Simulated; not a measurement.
C2H7AlS, SMILES [CH3][AlH][CH2]S, a geometry optimisation

Run with an electronic-structure code through its Python package.

Script `opt.py`:
```python
# -*- coding: utf-8 -*-
import dft as az
import numpy as np

GEOMETRY = """
C    -1.01770    1.68660   -0.34930
Al   -0.67650   -0.17540    0.06380
C     1.15890   -0.72530    0.48520
S     1.84130   -1.94610   -0.71020
H    -1.48220    1.79470   -1.40380
H    -1.80240    2.14440    0.36630
H    -0.10290    2.32560   -0.29770
H    -1.80610   -1.23930    0.04170
H     1.85480    0.18130    0.49820
H     1.22750   -1.15760    1.54400
H     0.87070   -2.94590   -0.21760
"""

mol = az.Crystal.molecule()
for line in GEOMETRY.strip().splitlines():
    symbol, *xyz = line.split()
    mol = mol.atom(symbol, [float(v) for v in xyz])

base = mol.calculation().basis(gaussian="cc-pVDZ").functional("PBE0")
symbols = [site.symbol for site in mol.cartesian_sites]
start = np.array([site.position_ang for site in mol.cartesian_sites], dtype=float)
def progress(event):
    if event["event"] == "relax_step":
        row = event["data"]
        print(f"step {row['step']:3d}  E = {row['lagrangian_ev']:.6f} eV  max force {row['allowed_force_max_ev_ang']:.4f} eV/A")


rep = base.relax(force_tolerance=0.02).session().plan().execute(on_event=progress).report
end = np.array(rep["positions_ang"])

for key in ("converged", "free_energy_ev", "reference_energy_ev", "n_frozen", "n_occupied", "n_virtual"):
    print(f"{key:22s} {rep[key]}")

print("bond        before    after (A)")
for i, j in [(0, 1), (0, 4), (0, 5), (0, 6), (1, 2), (1, 7), (2, 3), (2, 8), (2, 9), (3, 10)]:
    d0, d1 = (np.linalg.norm(xyz[i] - xyz[j]) for xyz in (start, end))
    print(f"{symbols[i]}{i}-{symbols[j]}{j}".ljust(10), f"{d0:8.4f} {d1:8.4f}")
for i, j, k in [(1, 0, 4), (1, 0, 5), (1, 0, 6), (4, 0, 5), (4, 0, 6), (5, 0, 6), (0, 1, 2), (0, 1, 7)]:
    u, v = end[i] - end[j], end[k] - end[j]
    print(f"angle {symbols[i]}{i}-{symbols[j]}{j}-{symbols[k]}{k}: {np.degrees(np.arccos(np.clip(u @ v / np.linalg.norm(u) / np.linalg.norm(v), -1, 1))):.2f} deg")
```

```console
$ python opt.py
step   1  E = -19610.341410 eV  max force 1.9808 eV/A
step   2  E = -19610.711654 eV  max force 0.8759 eV/A
step   3  E = -19610.800179 eV  max force 0.2296 eV/A
step   4  E = -19610.845412 eV  max force 0.4125 eV/A
step   5  E = -19610.901299 eV  max force 0.3206 eV/A
step   6  E = -19610.929058 eV  max force 0.2144 eV/A
step   7  E = -19610.937003 eV  max force 0.2071 eV/A
step   8  E = -19610.950309 eV  max force 0.1022 eV/A
step   9  E = -19610.952211 eV  max force 0.0292 eV/A
step  10  E = -19610.952717 eV  max force 0.0803 eV/A
step  11  E = -19610.953540 eV  max force 0.0391 eV/A
step  12  E = -19610.953627 eV  max force 0.0473 eV/A
step  13  E = -19610.953787 eV  max force 0.0123 eV/A
converged              True
free_energy_ev         -19610.953819525097
reference_energy_ev    -19610.953819525097
n_frozen               0
n_occupied             [24, 24]
n_virtual              [75, 75]
bond        before    after (A)
C0-Al1       1.9376   1.9658
C0-H4        1.1573   1.1027
C0-H5        1.1565   1.1047
C0-H6        1.1171   1.1023
Al1-C2       1.9618   1.9749
Al1-H7       1.5519   1.6000
C2-S3        1.8398   1.8747
C2-H8        1.1430   1.1002
C2-H9        1.1457   1.0972
S3-H10       1.4779   1.3564
angle Al1-C0-H4: 111.45 deg
angle Al1-C0-H5: 110.58 deg
angle Al1-C0-H6: 112.36 deg
angle H4-C0-H5: 106.85 deg
angle H4-C0-H6: 108.02 deg
angle H5-C0-H6: 107.33 deg
angle C0-Al1-C2: 120.27 deg
angle C0-Al1-H7: 124.08 deg
```

What to keep in mind:
- Total energies depend on the basis set; only differences at equal settings carry meaning.
- The end point is the stationary point reached from this start; no frequency run checks that it is a minimum, and the basis set is modest.
- Finished in 38 s on 1 thread of Intel(R) Xeon(R) 6975P-C (Granite Rapids), on a shared host, peak memory 0.28 GiB.

(A comment or docstring line of the script was reworded after the run, the code is as it ran; lines on the test bed's own set-up are left out of the output.)
